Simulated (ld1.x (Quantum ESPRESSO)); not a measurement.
# Re, TM semilocal: a sweep of the radius of the p waves

One potential is built and tested. Then the radius of the p waves is changed, to learn what it costs or gains.

The numbers are computed with ld1.x (Quantum ESPRESSO) 7.5 (LDA (PZ), scalar-relativistic, spin-unpolarised reference atom).

1 further run of the same task is left out (it didn't finish).

### Step 1. Starting point

The settings as typed:

```
element                 : rhenium (Re, Z = 75)
type                    : norm-conserving Troullier–Martins (semilocal form)
frozen core             : [Xe] 4f14
valence charge          : 7
reference configuration : 5d6 6s1 6p0
partial waves           : 6s (bound): rc 2.55 bohr; 5d (bound): rc 2.10 bohr; 6p (bound, empty): rc 4.92 bohr
local potential         : the p channel
core correction         : not asked for
```

The outer shells as boxes (Hund's rule for the drawing; the calculation is spin-unpolarised):

```
[Xe] core
4f [↑↓][↑↓][↑↓][↑↓][↑↓][↑↓][↑↓]
5d [↑↓][↑ ][↑ ][↑ ][↑ ]
6s [↑ ]
6p [  ][  ][  ]
```

An earlier all-electron run gives the scale for the radii.

All-electron outer shells of the reference configuration (LDA (PZ), scalar-relativistic, ld1.x):

| shell | level (eV) | outermost node (bohr) | outermost maximum (bohr) |
| --- | --- | --- | --- |
| 5p | -45.22 | 0.56 | 1.06 |
| 4f | -40.42 | – | 0.41 |
| 6s | -5.55 | 1.25 | 2.61 |
| 5d | -4.22 | 0.62 | 1.45 |
| 6p | -1.19 | 1.50 | 3.79 |

### Step 2. The first potential

File Re.in:

```
 &input
   title='Re', zed=75., rel=1, dft='PZ', iswitch=3,
   config='[Xe] 4f14 5d6 6s1 6p0',
   nld=3, rlderiv=5.35, eminld=-2.0, emaxld=5.0, deld=0.02
 /
 &inputp
   pseudotype=1, tm=.true., lloc=1,
   nlcc=.false.,
   file_pseudopw='Re.pp', file_wfcaegen='ae.wfc', file_wfcncgen='nc.wfc'
 /
3
6S  1  0   1.00   0.00  2.55  2.55  0.0
5D  3  2   6.00   0.00  2.10  2.10  0.0
6P  2  1   0.00   0.00  4.92  4.92  0.0
 &test
   configts(1)='5d6 6s1 6p0'
 /
```

Launch:

```console
$ ld1.x < Re.in > Re.out
```

Output in Re.out (without the banner and most projector matrices):

```text
     Program LD1 v.7.5
     --------------------------- All-electron run ----------------------------

     Re
     scalar relativistic calculation

     atomic number is 75.00
     dft =PZ   lsd =0 sic =0 latt =0  beta=0.20 tr2=1.0E-14
     Exchange-correlation= PZ
                           (   1   1   0   0   0   0   0)
     mesh =1275 r(mesh) = 100.23444 a.u. xmin = -7.00 dx = 0.01250
     1 Ry =  13.60569312 eV, c = 137.03599908

     n l     nl                  e(Ry)          e(Ha)          e(eV)
     1 0     1S 1( 2.00)     -5262.9255     -2631.4628    -71605.7499
     2 0     2S 1( 2.00)      -912.4446      -456.2223    -12414.4417
     2 1     2P 1( 6.00)      -796.5211      -398.2605    -10837.2213
     3 0     3S 1( 2.00)      -211.0905      -105.5453     -2872.0332
     3 1     3P 1( 6.00)      -176.9158       -88.4579     -2407.0622
     4 0     4S 1( 2.00)       -43.8755       -21.9377      -596.9560
     4 1     4P 1( 6.00)       -32.6618       -16.3309      -444.3864
     3 2     3D 1(10.00)      -138.1186       -69.0593     -1879.1990
     5 0     5S 1( 2.00)        -6.1283        -3.0641       -83.3798
     5 1     5P 1( 6.00)        -3.3233        -1.6617       -45.2161
     4 2     4D 1(10.00)       -18.5947        -9.2974      -252.9941
     4 3     4F 1(14.00)        -2.9707        -1.4853       -40.4182
     5 2     5D 1( 6.00)        -0.3102        -0.1551        -4.2208
     6 0     6S 1( 1.00)        -0.4077        -0.2038        -5.5466
     6 1     6P 1( 0.00)        -0.0871        -0.0435        -1.1847

     final scf error:  6.5E-15 reached in  31 iterations

     Etot =  -33365.144784 Ry,  -16682.572392 Ha, -453955.920930 eV

     Ekin =   36869.320048 Ry,   18434.660024 Ha,  501632.654226 eV
     Encl =  -82627.527448 Ry,  -41313.763724 Ha,-1124204.781973 eV
     Eh   =   13034.817800 Ry,    6517.408900 Ha,  177347.730907 eV
     Exc  =    -641.755184 Ry,    -320.877592 Ha,   -8731.524090 eV

     normalization and overlap integrals

     s(1S/1S) =  1.000000  <r> =   0.0180  <r2> =    0.0004  r(max) =   0.0112
     s(2S/2S) =  1.000000  <r> =   0.0763  <r2> =    0.0069  r(max) =   0.0644
     s(2P/2P) =  1.000000  <r> =   0.0684  <r2> =    0.0057  r(max) =   0.0527
     s(3S/3S) =  1.000000  <r> =   0.1976  <r2> =    0.0446  r(max) =   0.1818
     s(3P/3P) =  1.000000  <r> =   0.1980  <r2> =    0.0455  r(max) =   0.1795
     s(4S/4S) =  1.000000  <r> =   0.4408  <r2> =    0.2194  r(max) =   0.4148
     s(4P/4P) =  1.000000  <r> =   0.4689  <r2> =    0.2501  r(max) =   0.4306
     s(3D/3D) =  1.000000  <r> =   0.1793  <r2> =    0.0377  r(max) =   0.1470
     s(5S/5S) =  1.000000  <r> =   1.0363  <r2> =    1.2072  r(max) =   0.9347
     s(5P/5P) =  1.000000  <r> =   1.2125  <r2> =    1.6693  r(max) =   1.0592
     s(4D/4D) =  1.000000  <r> =   0.5002  <r2> =    0.2899  r(max) =   0.4415
     s(4F/4F) =  1.000000  <r> =   0.5808  <r2> =    0.4201  r(max) =   0.4148
     s(5D/5D) =  1.000000  <r> =   2.0266  <r2> =    5.0797  r(max) =   1.4478
     s(6S/6S) =  1.000000  <r> =   3.1482  <r2> =   11.3634  r(max) =   2.6052
     s(6P/6P) =  1.000000  <r> =   4.8900  <r2> =   28.2822  r(max) =   3.7906

     ------------------------ End of All-electron run ------------------------

     --------------------- Generating NC pseudopotential ---------------------

      Generating local pot.: lloc=1, matching radius rcloc =   4.9200

      Wfc   6S  rcut= 2.541  Using Troullier-Martins method

      Wfc   5D  rcut= 2.080  Using Troullier-Martins method

     ------------------- End of pseudopotential generation -------------------

     [... the all-electron block is printed once more ...]


     Computing logarithmic derivative in   5.34564
     Computing logarithmic derivative in   5.34564
     Computing the partial wave expansion
     R is outside the sphere for l=    0 j= 0.00
       no projector for channel:   1
     R is outside the sphere for l=    2 j= 0.00

     ---------------------- Testing the pseudopotential ----------------------

     Re
     scalar relativistic calculation

     atomic number is 75.00   valence charge is  7.00
     dft =PZ   lsd =0 sic =0 latt =0  beta=0.20 tr2=1.0E-14
     mesh =1275 r(mesh) = 100.23444 xmin = -7.00 dx = 0.01250

     n l     nl             e AE (Ry)        e PS (Ry)    De AE-PS (Ry)
     3 2     5D   1( 6.00)       -0.31022       -0.31022        0.00000
     1 0     6S   1( 1.00)       -0.40767       -0.40767        0.00000
     2 1     6P   1( 0.00)       -0.08708       -0.08708        0.00000

     eps = 2.4E-15  iter =  4

     Etot =  -33365.144784 Ry,  -16682.572392 Ha, -453955.920930 eV
     Etotps =   -21.445629 Ry,     -10.722814 Ha,    -291.782642 eV

     Ekin =      20.075288 Ry,      10.037644 Ha,     273.138202 eV
     Encl =     -39.451979 Ry,     -19.725990 Ha,    -536.771524 eV
     Ehrt =      20.556406 Ry,      10.278203 Ha,     279.684155 eV
     Ecxc =      -4.519754 Ry,      -2.259877 Ha,     -61.494386 eV
     Epseu=     -18.105589 Ry,      -9.052795 Ha,    -246.339089 eV

     ---------------------- End of pseudopotential test ----------------------
```

Wall time 3.5 s (1 thread, shared host). This counts the later configuration tests of the new file too.

All-electron and pseudo partial waves u(r) = r·R(r), from the program's wave files:

```tsv
r (bohr)	5d AE	5d PS
0.246	-0.1279	0.0208
0.492	-0.2336	0.1412
0.738	0.2329	0.3613
0.984	0.5707	0.5842
1.230	0.7200	0.7183
1.476	0.7498	0.7502
1.722	0.7188	0.7190
1.968	0.6610	0.6610
2.214	0.5944	0.5944
2.460	0.5278	0.5278
2.706	0.4652	0.4652
2.952	0.4081	0.4081
3.198	0.3569	0.3569
3.444	0.3115	0.3115
3.690	0.2715	0.2715
3.936	0.2363	0.2363
4.182	0.2056	0.2056
4.428	0.1787	0.1787
4.674	0.1552	0.1552
4.920	0.1347	0.1347
5.166	0.1169	0.1169
5.412	0.1014	0.1014
5.658	0.0878	0.0878
5.904	0.0761	0.0761
6.150	0.0660	0.0660
6.396	0.0571	0.0571
```

### Step 3. Transferability test

File Re.test.in:

```
 &input
   title='Re', zed=75., rel=1, dft='PZ', iswitch=2,
   config='[Xe] 4f14 5d6 6s1 6p0'
 /
 &test
   file_pseudo='Re.pp', nconf=10,
   configts(1)='5d6 6s1 6p0',
   configts(2)='5d5 6s2 6p0',
   configts(3)='5d5 6s1 6p0',
   configts(4)='5d5 6s0 6p0',
   configts(5)='5d3 6s0 6p0',
   configts(6)='5d5 6s1 6p1',
   configts(7)='5d4 6s2 6p0',
   configts(8)='5d4 6s0 6p0',
   configts(9)='5d6 6s1 6p0', lsdts(9)=1,
   configts(10)='5d5 6s2 6p0', lsdts(10)=1
 /
```

Launch:

```console
$ ld1.x < Re.test.in > Re.test.out
```

Re.test.out, the pseudopotential blocks:

```text
     ---------------------- Testing the pseudopotential ----------------------

     Re
     scalar relativistic calculation

     atomic number is 75.00   valence charge is  7.00
     dft =PZ   lsd =0 sic =0 latt =0  beta=0.20 tr2=1.0E-14
     mesh =1275 r(mesh) = 100.23444 xmin = -7.00 dx = 0.01250

     n l     nl             e AE (Ry)        e PS (Ry)    De AE-PS (Ry)
     3 2     5D   1( 6.00)       -0.31022       -0.31022        0.00000
     1 0     6S   1( 1.00)       -0.40767       -0.40767        0.00000
     2 1     6P   1( 0.00)       -0.08708       -0.08708        0.00000

     eps = 2.1E-16  iter = 10

     Etot =  -33365.144784 Ry,  -16682.572392 Ha, -453955.920930 eV
     Etotps =   -21.445628 Ry,     -10.722814 Ha,    -291.782637 eV

     Ekin =      20.075288 Ry,      10.037644 Ha,     273.138202 eV
     Encl =     -39.451979 Ry,     -19.725989 Ha,    -536.771519 eV
     Ehrt =      20.556406 Ry,      10.278203 Ha,     279.684150 eV
     Ecxc =      -4.519754 Ry,      -2.259877 Ha,     -61.494385 eV
     Epseu=     -18.105589 Ry,      -9.052794 Ha,    -246.339084 eV

     ---------------------- End of pseudopotential test ----------------------

     ---------------------- Testing the pseudopotential ----------------------

     Re
     [...]
     n l     nl             e AE (Ry)        e PS (Ry)    De AE-PS (Ry)
     3 2     5D   1( 5.00)       -0.40955       -0.41178        0.00223
     1 0     6S   1( 2.00)       -0.45293       -0.45197       -0.00096
     2 1     6P   1( 0.00)       -0.10568       -0.10547       -0.00021

     eps = 7.7E-15  iter = 11

     Etot =  -33365.215906 Ry,  -16682.607953 Ha, -453956.888602 eV
     Etotps =   -21.515515 Ry,     -10.757758 Ha,    -292.733501 eV
     dEtot_ae =      -0.071123 Ry
     dEtot_ps =      -0.069887 Ry,   Delta E=      -0.001235 Ry

     [...]
     ---------------------- End of pseudopotential test ----------------------

     ---------------------- Testing the pseudopotential ----------------------

     Re
     [...]
     n l     nl             e AE (Ry)        e PS (Ry)    De AE-PS (Ry)
     3 2     5D   1( 5.00)       -0.97082       -0.97154        0.00072
     1 0     6S   1( 1.00)       -0.95563       -0.95389       -0.00174
     2 1     6P   1( 0.00)       -0.52681       -0.52981        0.00300

     eps = 9.8E-15  iter =  8

     Etot =  -33364.516480 Ry,  -16682.258240 Ha, -453947.372429 eV
     Etotps =   -20.817111 Ry,     -10.408556 Ha,    -283.231230 eV
     dEtot_ae =       0.628303 Ry
     dEtot_ps =       0.628517 Ry,   Delta E=      -0.000214 Ry

     [...]
     ---------------------- End of pseudopotential test ----------------------

     ---------------------- Testing the pseudopotential ----------------------

     Re
     [...]
     n l     nl             e AE (Ry)        e PS (Ry)    De AE-PS (Ry)
     3 2     5D   1( 5.00)       -1.59690       -1.59480       -0.00210
     1 0     6S   1( 0.00)       -1.50236       -1.49823       -0.00413
     2 1     6P   1( 0.00)       -0.99823       -1.00937        0.01114  !

     eps = 8.1E-17  iter =  7

     Etot =  -33363.290564 Ry,  -16681.645282 Ha, -453930.692984 eV
     Etotps =   -19.593539 Ry,      -9.796769 Ha,    -266.583672 eV
     dEtot_ae =       1.854220 Ry
     dEtot_ps =       1.852090 Ry,   Delta E=       0.002130 Ry

     [...]
     ---------------------- End of pseudopotential test ----------------------

     ---------------------- Testing the pseudopotential ----------------------

     Re
     [...]
     n l     nl             e AE (Ry)        e PS (Ry)    De AE-PS (Ry)
     3 2     5D   1( 3.00)       -3.39376       -3.39367       -0.00008
     1 0     6S   1( 0.00)       -2.93301       -2.92130       -0.01171  !
     2 1     6P   1( 0.00)       -2.24380       -2.32164        0.07784  !

     eps = 2.4E-17  iter =  7

     Etot =  -33358.356801 Ry,  -16679.178401 Ha, -453863.565725 eV
     Etotps =   -14.659793 Ry,      -7.329897 Ha,    -199.456651 eV
     dEtot_ae =       6.787982 Ry
     dEtot_ps =       6.785835 Ry,   Delta E=       0.002148 Ry

     [...]
     ---------------------- End of pseudopotential test ----------------------

     ---------------------- Testing the pseudopotential ----------------------

     Re
     [...]
     n l     nl             e AE (Ry)        e PS (Ry)    De AE-PS (Ry)
     3 2     5D   1( 5.00)       -0.52217       -0.52060       -0.00157
     1 0     6S   1( 1.00)       -0.53684       -0.53328       -0.00356
     2 1     6P   1( 1.00)       -0.16737       -0.16682       -0.00055

     eps = 9.8E-15  iter =  8

     Etot =  -33364.858234 Ry,  -16682.429117 Ha, -453952.022223 eV
     Etotps =   -21.159547 Ry,     -10.579773 Ha,    -287.890297 eV
     dEtot_ae =       0.286550 Ry
     dEtot_ps =       0.286082 Ry,   Delta E=       0.000468 Ry

     [...]
     ---------------------- End of pseudopotential test ----------------------

     ---------------------- Testing the pseudopotential ----------------------

     Re
     [...]
     n l     nl             e AE (Ry)        e PS (Ry)    De AE-PS (Ry)
     3 2     5D   1( 4.00)       -1.10997       -1.11435        0.00438
     1 0     6S   1( 2.00)       -1.02533       -1.02309       -0.00224
     2 1     6P   1( 0.00)       -0.56959       -0.57493        0.00534  !

     eps = 5.3E-15  iter =  7

     Etot =  -33364.467130 Ry,  -16682.233565 Ha, -453946.700985 eV
     Etotps =   -20.763436 Ry,     -10.381718 Ha,    -282.500944 eV
     dEtot_ae =       0.677653 Ry
     dEtot_ps =       0.682192 Ry,   Delta E=      -0.004538 Ry

     [...]
     ---------------------- End of pseudopotential test ----------------------

     ---------------------- Testing the pseudopotential ----------------------

     Re
     [...]
     n l     nl             e AE (Ry)        e PS (Ry)    De AE-PS (Ry)
     3 2     5D   1( 4.00)       -2.45350       -2.45320       -0.00030
     1 0     6S   1( 0.00)       -2.18819       -2.18034       -0.00785  !
     2 1     6P   1( 0.00)       -1.58949       -1.62417        0.03468  !

     eps = 3.0E-17  iter =  7

     Etot =  -33361.273408 Ry,  -16680.636704 Ha, -453903.248176 eV
     Etotps =   -17.577309 Ry,      -8.788654 Ha,    -239.151472 eV
     dEtot_ae =       3.871376 Ry
     dEtot_ps =       3.868319 Ry,   Delta E=       0.003057 Ry

     [...]
     ---------------------- End of pseudopotential test ----------------------

     ---------------------- Testing the pseudopotential ----------------------

     Re
     [...]
     n l     nl             e AE (Ry)        e PS (Ry)    De AE-PS (Ry)
     3 2     5D   1( 5.00)       -0.36322       -0.40426        0.04104  !
     1 0     6S   1( 1.00)       -0.45035       -0.45954        0.00918  !
     2 1     6P   1( 0.00)       -0.10748       -0.11159        0.00411
     3 2     5D   2( 1.00)       -0.19935       -0.10839       -0.09096  !
     1 0     6S   2( 0.00)       -0.31833       -0.30596       -0.01237  !
     2 1     6P   2( 0.00)       -0.04448       -0.05019        0.00571  !

     eps = 7.6E-16  iter = 19

     Etot =  -33365.336387 Ry,  -16682.668194 Ha, -453958.527833 eV
     Etotps =   -21.765647 Ry,     -10.882824 Ha,    -296.136715 eV
     dEtot_ae =      -0.191604 Ry
     dEtot_ps =      -0.320019 Ry,   Delta E=       0.128415 Ry

     [...]
     ---------------------- End of pseudopotential test ----------------------

     ---------------------- Testing the pseudopotential ----------------------

     Re
     [...]
     n l     nl             e AE (Ry)        e PS (Ry)    De AE-PS (Ry)
     3 2     5D   1( 5.00)       -0.47424       -0.51385        0.03961  !
     1 0     6S   1( 1.00)       -0.49344       -0.50000        0.00656  !
     2 1     6P   1( 0.00)       -0.12278       -0.12703        0.00426
     3 2     5D   2( 0.00)       -0.28848       -0.10255       -0.18593  !
     1 0     6S   2( 1.00)       -0.38399       -0.34927       -0.03472  !
     2 1     6P   2( 0.00)       -0.08106       -0.07576       -0.00529  !

     eps = 3.3E-15  iter = 12

     Etot =  -33365.444613 Ry,  -16682.722307 Ha, -453960.000321 eV
     Etotps =   -21.980534 Ry,     -10.990267 Ha,    -299.060402 eV
     dEtot_ae =      -0.299830 Ry
     dEtot_ps =      -0.534906 Ry,   Delta E=       0.235076 Ry

     [...]
     ---------------------- End of pseudopotential test ----------------------
```

Excitation and ionisation energies from 5d6 6s1 6p0, with the error of the potential. Spin-polarised rows fill open shells by Hund's rule and count from the unpolarised reference.

```tsv
valence configuration	charge	ΔE all-electron (eV)	error AE − PS (meV)
5d5 6s2 6p0	0	-0.968	-17
5d5 6s1 6p0	+1	8.548	-2.9
5d5 6s0 6p0	+2	25.228	+29
5d3 6s0 6p0	+4	92.355	+29
5d5 6s1 6p1	0	3.899	+6.4
5d4 6s2 6p0	+1	9.220	-62
5d4 6s0 6p0	+3	52.673	+42
5d6 6s1 6p0 (spin-polarised)	0	-2.607	+1747
5d5 6s2 6p0 (spin-polarised)	0	-4.079	+3198
```

[end of part 1 of 2]
